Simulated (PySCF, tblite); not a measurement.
**C7H7GaS: geometry, infrared bands and NMR shifts**

Aim: predict the infrared bands and NMR shifts of C7H7GaS (`C#C[CH2][GaH][c]1cccs1`).

Computed with tblite 0.8.0 and PySCF 2.14.0, with density-fitted response routines of our own, on a single molecule in the gas phase. Atoms count from 0, in the outputs and in this text.

**1. The starting structure**

16 atoms, charge 0, multiplicity 1; geometry from: force field or distance geometry start.

Bonds of the start (Å): C0–C1 1.20, C1–C2 1.50, C2–Ga3 1.89, Ga3–C4 2.02, C4–C5 1.37, C5–C6 1.36, C6–C7 1.37, C7–S8 1.78, S8–C4 1.84, C0–H9 1.07, C2–H10 1.12, C2–H11 1.12, Ga3–H12 1.65, C5–H13 1.09, C6–H14 1.10, C7–H15 1.09.

**2. Relaxing the molecule with GFN2-xTB**

Job settings and geometry (Å):

```
{"job": {"kind": "relax", "xc": "GFN2-xTB", "basis": "xTB"}, "charge": 0, "multiplicity": 1}
C     -4.302600     0.332400     0.050700
C     -3.330000    -0.346400    -0.106200
C     -2.116000    -1.204200    -0.277200
Ga    -0.847900    -0.286300     0.779200
C      1.159000    -0.128400     0.674100
C      1.708500     0.990700     0.102200
C      3.066100     1.000600     0.072000
C      3.661000    -0.109500     0.616900
S      2.476100    -1.294300     1.216800
H     -5.177700     0.934300     0.201900
H     -2.100800    -1.544900    -1.344100
H     -2.259200    -2.129700     0.345900
H     -1.449300     0.430300     2.137400
H      1.102800     1.807800    -0.289000
H      3.661900     1.831200    -0.340500
H      4.740300    -0.274500     0.683500
```

Run with:

```bash
$ OMP_NUM_THREADS=1 python probes_run.py task.json out
```

The driver reads the jobs from task.json and runs them one after another.

Standard output:

```text
step      E/eV     max force
  0    -621.29759    3.125
  1    -621.61014    3.262
  2    -621.63810    5.273
  3    -621.77907    0.671
  4    -621.79552    0.426
  5    -621.82195    0.376
  6    -621.83966    0.447
  7    -621.86420    0.424
  8    -621.87777    0.268
  9    -621.88790    0.236
 10    -621.89652    0.274
 11    -621.90583    0.332
 12    -621.91524    0.291
 13    -621.92351    0.218
 14    -621.92999    0.201
 15    -621.93496    0.183
 16    -621.93877    0.145
 17    -621.94131    0.134
 18    -621.94277    0.089
 19    -621.94356    0.060
 20    -621.94415    0.062
 21    -621.94480    0.074
 22    -621.94563    0.084
 23    -621.94664    0.085
 24    -621.94765    0.085
 25    -621.94852    0.085
 26    -621.94923    0.080
 27    -621.94985    0.078
 28    -621.95043    0.066
 29    -621.95105    0.066
 30    -621.95172    0.074
 31    -621.95238    0.063
 32    -621.95296    0.053
 33    -621.95344    0.047
 34    -621.95384    0.061
 35    -621.95421    0.067
 36    -621.95455    0.057
 37    -621.95494    0.049
 38    -621.95538    0.060
 39    -621.95583    0.052
 40    -621.95626    0.057
 41    -621.95667    0.058
 42    -621.95715    0.057
 43    -621.95777    0.074
 44    -621.95848    0.084
 45    -621.95917    0.082
 46    -621.95975    0.061
 47    -621.96031    0.069
 48    -621.96108    0.102
 49    -621.96226    0.130
 50    -621.96390    0.126
 51    -621.96556    0.099
 52    -621.96680    0.084
 53    -621.96769    0.068
 54    -621.96852    0.082
 55    -621.96952    0.082
 56    -621.97061    0.115
 57    -621.97147    0.127
 58    -621.97259    0.078
 59    -621.97358    0.084
 60    -621.97427    0.094
 61    -621.97513    0.078
 62    -621.97566    0.060
 63    -621.97610    0.065
 64    -621.97640    0.044
 65    -621.97665    0.037
 66    -621.97692    0.057
 67    -621.97715    0.029
 68    -621.97737    0.033
 69    -621.97760    0.040
 70    -621.97791    0.060
 71    -621.97843    0.104
 72    -621.97935    0.131
 73    -621.98097    0.152
 74    -621.98352    0.156
 75    -621.98680    0.173
 76    -621.98982    0.153
 77    -621.99119    0.217
 78    -621.99083    0.237
 79    -621.99306    0.131
 80    -621.99376    0.054
 81    -621.99597    0.099
 82    -621.99693    0.243
 83    -621.99828    0.289
 84    -622.00022    0.250
 85    -622.00187    0.181
 86    -622.00343    0.095
 87    -622.00349    0.236
 88    -622.00517    0.157
 89    -622.00593    0.125
 90    -622.00769    0.086
 91    -622.00934    0.175
 92    -622.01014    0.050
 93    -622.01070    0.085
 94    -622.01097    0.041
 95    -622.01132    0.048
 96    -622.01183    0.067
 97    -622.01248    0.057
 98    -622.01300    0.078
 99    -622.01356    0.145
100    -622.01406    0.092
101    -622.01499    0.114
102    -622.01668    0.203
103    -622.01844    0.171
104    -622.01981    0.124
105    -622.02098    0.154
106    -622.02209    0.109
107    -622.02374    0.090
108    -622.02602    0.097
109    -622.02901    0.148
110    -622.03182    0.207
111    -622.03434    0.175
112    -622.03609    0.138
113    -622.03885    0.241
114    -622.04155    0.164
115    -622.04444    0.125
116    -622.04630    0.150
117    -622.04864    0.186
118    -622.05135    0.130
119    -622.05361    0.146
120    -622.05442    0.120
121    -622.05571    0.114
122    -622.05661    0.104
123    -622.05775    0.073
124    -622.05908    0.078
125    -622.06005    0.084
126    -622.06161    0.104
127    -622.06374    0.126
128    -622.06625    0.189
129    -622.06890    0.274
130    -622.07075    0.220
131    -622.07262    0.078
132    -622.07386    0.122
133    -622.07497    0.073
134    -622.07590    0.068
135    -622.07676    0.066
136    -622.07726    0.067
137    -622.07767    0.070
138    -622.07812    0.057
139    -622.07861    0.047
140    -622.07903    0.057
141    -622.07941    0.048
142    -622.07985    0.049
143    -622.08051    0.052
144    -622.08096    0.069
145    -622.08163    0.050
146    -622.08235    0.066
147    -622.08304    0.070
148    -622.08346    0.048
149    -622.08377    0.057
150    -622.08403    0.043
151    -622.08425    0.070
152    -622.08447    0.045
153    -622.08464    0.029
154    -622.08480    0.035
155    -622.08499    0.042
156    -622.08544    0.054
157    -622.08595    0.054
158    -622.08628    0.040
159    -622.08652    0.035
160    -622.08668    0.025
161    -622.08678    0.021
162    -622.08685    0.021
163    -622.08689    0.021
164    -622.08693    0.024
165    -622.08696    0.018
166    -622.08700    0.021
167    -622.08703    0.016
168    -622.08705    0.010
169    -622.08705    0.006
```

Step by step: (not every step is listed)

| step | energy from step 0 (eV) | largest force (eV/Å) |
| --- | --- | --- |
| 0 | 0.0000 | 3.1254 |
| 1 | -0.3125 | 3.2621 |
| 2 | -0.3405 | 5.2726 |
| 3 | -0.4815 | 0.6706 |
| 4 | -0.4979 | 0.4256 |
| 5 | -0.5244 | 0.3763 |
| 6 | -0.5421 | 0.4474 |
| 7 | -0.5666 | 0.4242 |
| 8 | -0.5802 | 0.2677 |
| 23 | -0.6490 | 0.0854 |
| 38 | -0.6578 | 0.0600 |
| 53 | -0.6701 | 0.0679 |
| 68 | -0.6798 | 0.0325 |
| 83 | -0.7007 | 0.2889 |
| 98 | -0.7154 | 0.0780 |
| 113 | -0.7413 | 0.2405 |
| 128 | -0.7687 | 0.1893 |
| 143 | -0.7829 | 0.0523 |
| 158 | -0.7887 | 0.0400 |
| 164 | -0.7893 | 0.0242 |
| 165 | -0.7894 | 0.0182 |
| 166 | -0.7894 | 0.0209 |
| 167 | -0.7894 | 0.0163 |
| 168 | -0.7895 | 0.0105 |
| 169 | -0.7895 | 0.0065 |

Distances of close pairs at the start and the end, largest changes first:

| bond | before (Å) | after (Å) | change (Å) |
| --- | --- | --- | --- |
| C2–Ga3 | 1.889 | 2.055 | +0.166 |
| C4–S8 | 1.841 | 1.742 | -0.099 |
| Ga3–H12 | 1.649 | 1.585 | -0.064 |
| C7–S8 | 1.780 | 1.717 | -0.063 |
| C5–C6 | 1.358 | 1.412 | +0.054 |
| C1–C2 | 1.496 | 1.443 | -0.053 |
| C2–H11 | 1.125 | 1.098 | -0.027 |
| C6–H14 | 1.102 | 1.076 | -0.026 |

The next job starts from the end point, and lists it.

**3. Harmonic vibrations with GFN2-xTB**

Job settings and geometry (Å):

```
{"job": {"kind": "ir", "xc": "GFN2-xTB", "basis": "xTB"}, "charge": 0, "multiplicity": 1}
C     -4.597430    -0.396790     0.348966
C     -3.473859    -0.762354     0.138179
C     -2.105324    -1.151900    -0.100563
Ga    -0.918573     0.458949     0.366654
C      1.081858     0.355400     0.347480
C      2.028719     1.312591     0.596064
C      3.355906     0.842304     0.492347
C      3.415484    -0.474296     0.165393
S      1.853543    -1.161634    -0.022271
H     -5.595997    -0.123575     0.520729
H     -1.969765    -1.440383    -1.151444
H     -1.837964    -2.015574     0.523099
H     -1.519222     1.867072     0.776455
H      1.768177     2.330702     0.846264
H      4.224403     1.456799     0.654580
H      4.282444    -1.088366     0.021625
```

Standard output:

```text
mode    cm-1     km/mol
  1      20.7      0.06
  2      27.4      0.18
  3      40.9      1.85
  4      70.3      0.45
  5      98.3      0.37
  6     148.6      9.05
  7     249.8     16.12
  8     282.5      2.51
  9     315.9     54.90
 10     322.3     15.11
 11     409.0      6.45
 12     481.8    120.30
 13     529.4      0.05
 14     539.0    129.39
 15     568.7     93.02
 16     608.8     25.99
 17     633.9     45.85
 18     654.0      2.53
 19     725.1      8.61
 20     743.8     15.77
 21     807.0      3.39
 22     842.2     16.06
 23     847.3      0.43
 24     889.8     15.47
 25     981.2     24.21
 26    1052.3      2.01
 27    1063.4     42.92
 28    1069.2      3.34
 29    1080.8      0.93
 30    1169.0      9.83
 31    1313.3      2.40
 32    1387.6      0.03
 33    1411.7      6.37
 34    1520.4     34.42
 35    1559.3    531.72
 36    2257.3     34.47
 37    2866.4     15.82
 38    2878.1     23.11
 39    3065.8     17.41
 40    3117.7     30.67
 41    3159.3     11.33
 42    3389.8      8.75
```

Which atoms move in the most intense modes:

| cm⁻¹ | km/mol | atoms |
| --- | --- | --- |
| 316 | 54.9 | H12 78 % |
| 482 | 120.3 | C2 42 %, Ga3 17 %, H12 16 % |
| 539 | 129.4 | H12 66 %, C2 13 % |
| 569 | 93.0 | H11 31 %, H10 30 %, C2 19 % |
| 634 | 45.9 | H9 73 % |
| 1063 | 42.9 | H10 36 %, C2 27 %, H11 26 % |
| 1559 | 531.7 | H12 93 % |
| 2257 | 34.5 | C1 58 %, C0 32 % |

**4. Shielding tensors: PBE0/pcSseg-1**

Same as in step 3 but for these lines:

```diff
@@ -1,2 +1,2 @@
-{"job": {"kind": "ir", "xc": "GFN2-xTB", "basis": "xTB"}, "charge": 0, "multiplicity": 1}
+{"job": {"kind": "nmr", "xc": "PBE0", "basis": "pcSseg-1"}, "charge": 0, "multiplicity": 1}
 C     -4.597430    -0.396790     0.348966
```

With the program's defaults for keys left out, this is: GIAO PBE0/pcSseg-1 NMR shielding, non-relativistic, gas phase.

Standard output:

```text
coarse grid: 67296 points
cycle   1  E = -2592.8167366399  dE =  8.157e-01  |g| = 1.056e+00  |ddm| = 4.267e+00
cycle   2  E = -2592.7229530303  dE =  9.378e-02  |g| = 1.278e+00  |ddm| = 1.591e+00
cycle   3  E = -2592.9349599167  dE = -2.120e-01  |g| = 1.642e-01  |ddm| = 1.044e+00
cycle   4  E = -2592.9402310597  dE = -5.271e-03  |g| = 9.139e-02  |ddm| = 2.796e-01
cycle   5  E = -2592.9423039840  dE = -2.073e-03  |g| = 2.075e-02  |ddm| = 9.362e-02
cycle   6  E = -2592.9423884682  dE = -8.448e-05  |g| = 8.931e-03  |ddm| = 2.138e-02
cycle   7  E = -2592.9424073295  dE = -1.886e-05  |g| = 2.447e-03  |ddm| = 8.404e-03
cycle   8  E = -2592.9424088121  dE = -1.483e-06  |g| = 6.429e-04  |ddm| = 2.736e-03
final grid: 141096 points
cycle   9  E = -2592.9424222055  dE =  1.384e-07  |g| = 1.007e-03  |ddm| = 1.934e-03
cycle  10  E = -2592.9424217015  dE =  5.040e-07  |g| = 1.721e-03  |ddm| = 2.346e-03
cycle  11  E = -2592.9424224621  dE = -7.605e-07  |g| = 1.585e-04  |ddm| = 1.497e-03
cycle  12  E = -2592.9424224686  dE = -6.490e-09  |g| = 2.648e-05  |ddm| = 1.394e-04
cycle  13  E = -2592.9424224687  dE = -1.519e-10  |g| = 8.361e-06  |ddm| = 2.451e-05
converged SCF energy = -2592.9424224687

GIAO shielding tensors (ppm)
atom      isotropic    diamagn.    paramagn.     s11        s22        s33       span
  0 C      114.393     255.101    -140.708     37.194     50.890    255.096    217.902
  1 C       98.681     258.087    -159.405     -7.423      8.964    294.503    301.926
  2 C      178.719     252.010     -73.291    170.849    176.792    188.516     17.667
  3 Ga    1222.042    2637.452   -1415.410   1078.727   1274.955   1312.444    233.717
  4 C       29.378     262.781    -233.404    -50.444     -9.037    147.614    198.058
  5 C       44.247     250.983    -206.735    -41.136     30.288    143.590    184.727
  6 C       55.274     254.988    -199.714    -28.920     41.902    152.841    181.760
  7 C       43.540     264.878    -221.338    -49.065     35.429    144.258    193.323
  8 S      237.383    1058.165    -820.783     75.989    247.177    388.982    312.994
  9 H       30.257      32.824      -2.567     24.744     25.191     40.836     16.093
 10 H       29.458      28.524       0.934     23.445     29.484     35.446     12.001
 11 H       29.374      28.206       1.168     23.195     29.620     35.307     12.112
 12 H       24.905      28.594      -3.689     19.284     21.024     34.408     15.124
 13 H       23.858      31.755      -7.897     19.982     23.471     28.121      8.139
 14 H       24.207      29.465      -5.258     20.964     24.661     26.996      6.032
 15 H       24.025      30.833      -6.808     21.130     23.389     27.556      6.426
```

It took 1.7 min on 1 thread of Arm Neoverse N1, shared host; peak memory 1.1 GiB.

The references, computed at this level on geometries of the same kind, shield at (ppm): 1H TMS 31.72, 13C TMS 186.9, 33S CS2 504. Their shielding less the atom's gives the shift. The references are single molecules in the gas phase. Atoms listed in one row are averaged.

| atoms | environment | σ (ppm) | δ (ppm) |
| --- | --- | --- | --- |
| C4 | substituted aromatic carbon next to the ring sulfur | 29.4 | 157.5 |
| C7 | aromatic CH next to the ring sulfur | 43.5 | 143.4 |
| C5 | aromatic CH | 44.2 | 142.7 |
| C6 | aromatic CH | 55.3 | 131.7 |
| C1 | alkyne carbon | 98.7 | 88.2 |
| C0 | terminal alkyne carbon | 114.4 | 72.5 |
| C2 | propargylic sp3 CH2 bonded to Ga | 178.7 | 8.2 |
| H13 | hydrogen on an aromatic CH | 23.86 | 7.86 |
| H15 | hydrogen on an aromatic CH next to the ring sulfur | 24.02 | 7.69 |
| H14 | hydrogen on an aromatic CH | 24.21 | 7.51 |
| H12 | hydrogen on a Ga bonded to 2 C | 24.91 | 6.81 |
| H10, H11 | hydrogen on a propargylic sp3 CH2 bonded to Ga | 29.42 | 2.30 |
| H9 | hydrogen on a terminal alkyne carbon | 30.26 | 1.46 |
| Ga3 | Ga bonded to 2 C, H | 1222 | – |
| S8 | aromatic ring sulfur | 237 | 266 |

Charges from the same density, by scheme (e):

| atoms | Mulliken | IAO | Hirshfeld | ESP fit |
| --- | --- | --- | --- | --- |
| C0 | -0.37 | -0.28 | -0.14 | -0.59 |
| C1 | 0.17 | -0.02 | -0.06 | 0.11 |
| C2 | -0.55 | -0.55 | -0.17 | -0.32 |
| Ga3 | 0.91 | 0.68 | 0.45 | 0.76 |
| C4 | -0.67 | -0.43 | -0.17 | -0.42 |
| C5 | -0.06 | -0.16 | -0.07 | 0.06 |
| C6 | -0.04 | -0.19 | -0.07 | -0.31 |
| C7 | -0.27 | -0.31 | -0.08 | -0.08 |
| S8 | 0.26 | 0.34 | 0.09 | -0.01 |

Mayer bond orders: C0–C1 2.54, C1–C2 1.07, C2–Ga3 0.81, Ga3–C4 0.69, C4–C5 1.57, C5–C6 1.29, C6–C7 1.56, C7–S8 1.20, S8–C4 1.14.

Ring of atoms C4, C5, C6, C7, S8: NICS(0) -12.9, NICS(1) -12.2, NICS(1)zz -29.2 ppm (means of both faces).

The fields below are evaluated on a grid from the run's orbitals.

Frontier orbitals at PBE0/pcSseg-1, with the share of their density that lies nearest to each atom:

| orbital | energy (eV) | lies on |
| --- | --- | --- |
| HOMO | -7.06 | C0 37 %; C1 23 %; C2 13 % |
| LUMO | -1.74 | Ga3 44 %; H12 11 %; C4, C5, C7 about 8 % each |

ELF in a plane through or near 14 of the atoms.

Values, 10 rows by 14 columns:
```
0.00 0.00 0.00 0.00 0.00 0.00 0.00 0.00 0.00 0.00 0.00 0.00 0.00 0.00
0.00 0.00 0.00 0.00 0.00 0.02 0.00 0.11 0.37 0.00 0.00 0.00 0.00 0.00
0.00 0.00 0.00 0.00 0.04 0.99 0.03 0.97 1.00 0.30 0.00 0.00 0.00 0.00
0.00 0.00 0.05 0.95 0.10 0.95 0.06 0.55 0.96 0.03 0.49 0.58 0.64 0.00
0.00 0.00 0.42 1.00 0.34 0.31 0.59 0.44 0.21 0.09 0.82 0.97 0.98 0.00
0.00 0.00 0.00 0.16 0.84 0.18 0.41 0.19 0.64 0.83 0.46 0.67 0.23 0.00
0.00 0.00 0.00 0.89 0.31 0.22 0.50 0.02 0.59 0.54 0.56 0.47 0.02 0.00
0.00 0.00 0.01 0.99 0.54 0.71 0.94 0.01 0.28 0.31 0.02 0.01 0.00 0.00
0.00 0.00 0.00 0.02 0.00 0.21 0.39 0.00 0.00 0.01 0.00 0.00 0.00 0.00
0.00 0.00 0.00 0.00 0.00 0.00 0.00 0.00 0.00 0.00 0.00 0.00 0.00 0.00
```
The map spans 16.3 Å across and 9.5 Å up, centred on the molecule. Atoms in the plane (x, y in Å): C0 (4.6, 0.3), C1 (3.5, -0.3), C2 (2.3, -0.9), Ga3 (0.8, 0.6), C4 (-1.1, 0.2), C5 (-2.2, 1.0), C6 (-3.4, 0.4), C7 (-3.3, -1.0), S8 (-1.7, -1.5), H9 (5.5, 0.8), H12 (1.2, 2.1), H13 (-2.1, 2.1), H14 (-4.4, 0.9), H15 (-4.1, -1.7).

On the surface of density 0.002 e/bohr³ the electrostatic potential runs from -0.97 V near C0 to 2.31 V near Ga3.

**5. Summary of results**

```
                                                              quantity                                            value
                             strongest single infrared mode (GFN2-xTB)                            1559 cm⁻¹, 532 km/mol
                                          zero-point energy (GFN2-xTB)                                    64.6 kcal/mol
                                13C shifts against TMS (PBE0/pcSseg-1)  157.5, 143.4, 142.7, 131.7, 88.2, 72.5, 8.2 ppm
1H shifts against TMS (PBE0/pcSseg-1, means over atoms taken as alike)           7.86, 7.69, 7.51, 6.81, 2.30, 1.46 ppm
                                33S shifts against CS2 (PBE0/pcSseg-1)                                          266 ppm
                                      shieldings of Ga (PBE0/pcSseg-1)                                   Ga3 1222.0 ppm
                                 surface potential, least and greatest                               -0.97 V and 2.31 V
```

Over 169 steps the energy fell by 0.789 eV; of the close pairs, C2–Ga3 changed most, 1.889 to 2.055 Å. No mode is imaginary among the 42: a minimum at this level. The strongest single mode, at 1559 cm⁻¹, moves mainly H12. Unscaled tight-binding wavenumbers are off by several per cent, some by more. Its intensities can rank the bands wrongly. NICS(1)zz of -29 ppm above the planar ring from C4 marks a diatropic (aromatic) ring current. At PBE0/pcSseg-1, counted by nearest atom on the grid, the HOMO lies on C0 37 %; C1 23 %, the LUMO on Ga3 44 %; H12 11 %. Spin-orbit coupling is left out, which matters for shieldings and couplings at and beside the heavy atoms.
